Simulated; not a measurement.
**CdTe: a trial structure relaxed**

Aim: relax a trial structure of CdTe and see where it ends.

Program: an electronic-structure code. Level of theory: DFT PBE+D3(BJ), scalar-relativistic, plane waves, PAW. These are calculated values, not measurements.

## Step 1: The structure to begin with

Symmetry: P4mm, No. 99, tetragonal system. The conventional cell has a = 3.116 Å, b = 3.116 Å, c = 18.000 Å, α = 90.00°, β = 90.00°, γ = 90.00°. Cd (site symmetry 4mm) is surrounded by 4 Cd at 3.12 Å. Around Te (site symmetry 4mm) lie 4 Te at 3.12 Å.

Coordinates:

```cif
data_structure
_symmetry_space_group_name_H-M 'P 1'
_symmetry_Int_Tables_number 1
_cell_length_a 3.1159
_cell_length_b 3.1159
_cell_length_c 18.0000
_cell_angle_alpha 90.000
_cell_angle_beta 90.000
_cell_angle_gamma 90.000
_cell_volume 174.76
loop_
_atom_site_label
_atom_site_type_symbol
_atom_site_fract_x
_atom_site_fract_y
_atom_site_fract_z
_atom_site_occupancy
Cd1 Cd 0.00000 0.00000 0.39208 1
Te1 Te 0.50000 0.50000 0.60792 1
```

The cell is invented: two kinds of sheet as a bilayer. Its size is a rough estimate.

Only a and b are periodic; c spans vacuum, so the box's volume, pressure and space group aren't properties of the sheet.

## Step 2: The guess as it stands, on a coarse mesh

input.yaml

```yaml
crystal:
  lattice:
    - [3.11590926, 0.0, 0.0]
    - [0.0, 3.11590926, 0.0]
    - [0.0, 0.0, 18.0]
  atoms:
    - { symbol: Cd, position: [0.0, 0.0, 0.39208333] }
    - { symbol: Te, position: [0.5, 0.5, 0.60791667] }
  periodic: [true, true, false]
basis:
  ecutwfc: 420
kpoints:
  mp_grid: { grid: [6, 6, 1] }
hamiltonian:
  xc: pbe
  dispersion: d3bj
scf:
  occupations: { method: gaussian, width: 0.1 }
  lower_state_search: "off"
output:
  forces: true
  stress: true
  eigenvalues: true
```

Command:

```
dft run input.yaml --threads 1 --pin off --max-ram 2048MiB --backend cpu --events-out ev --progress --plain --runs-dir out
```

The session goes on with these runs: rough relaxation on the coarse mesh; relaxation on the finer mesh.

Q: Predict the outcome of this session. Wanted: relaxed cell; area; thickness between outermost nuclei; energy over the elements; gap on the mesh.

The runs gave:

| quantity | value |
| --- | --- |
| symmetry at the end (tolerance 0.05 Å) | layer group p4mm (No. 55) |
| relaxed cell | a = 3.038 Å, b = 3.038 Å, γ = 90.0° |
| area | 4.61 Å²/atom |
| thickness between outermost nuclei | 2.95 Å |
| energy over the elements | +0.32 eV/atom |
| gap on the mesh | none (metal) |

The layer group p4mm (No. 55) is kept, and the area per atom shrinks by 4.9 % from the first guess. With a positive formation energy it can't be a ground state. No finished test with a distortion of lower symmetry is shown, so the end may be a saddle point. Spin-orbit coupling is left out for Te.

Wall time of the runs with 2 atoms in the input, where recorded: PBE+D3(BJ) single point, 14 s; PBE+D3(BJ) cell relaxation (2 runs), 92 s to 3.4 min each. They ran on one thread of Intel Xeon Platinum 8488C (Sapphire Rapids). This isn't a like-for-like benchmark. The hosts were shared, so the times are rough. The program was a development build.
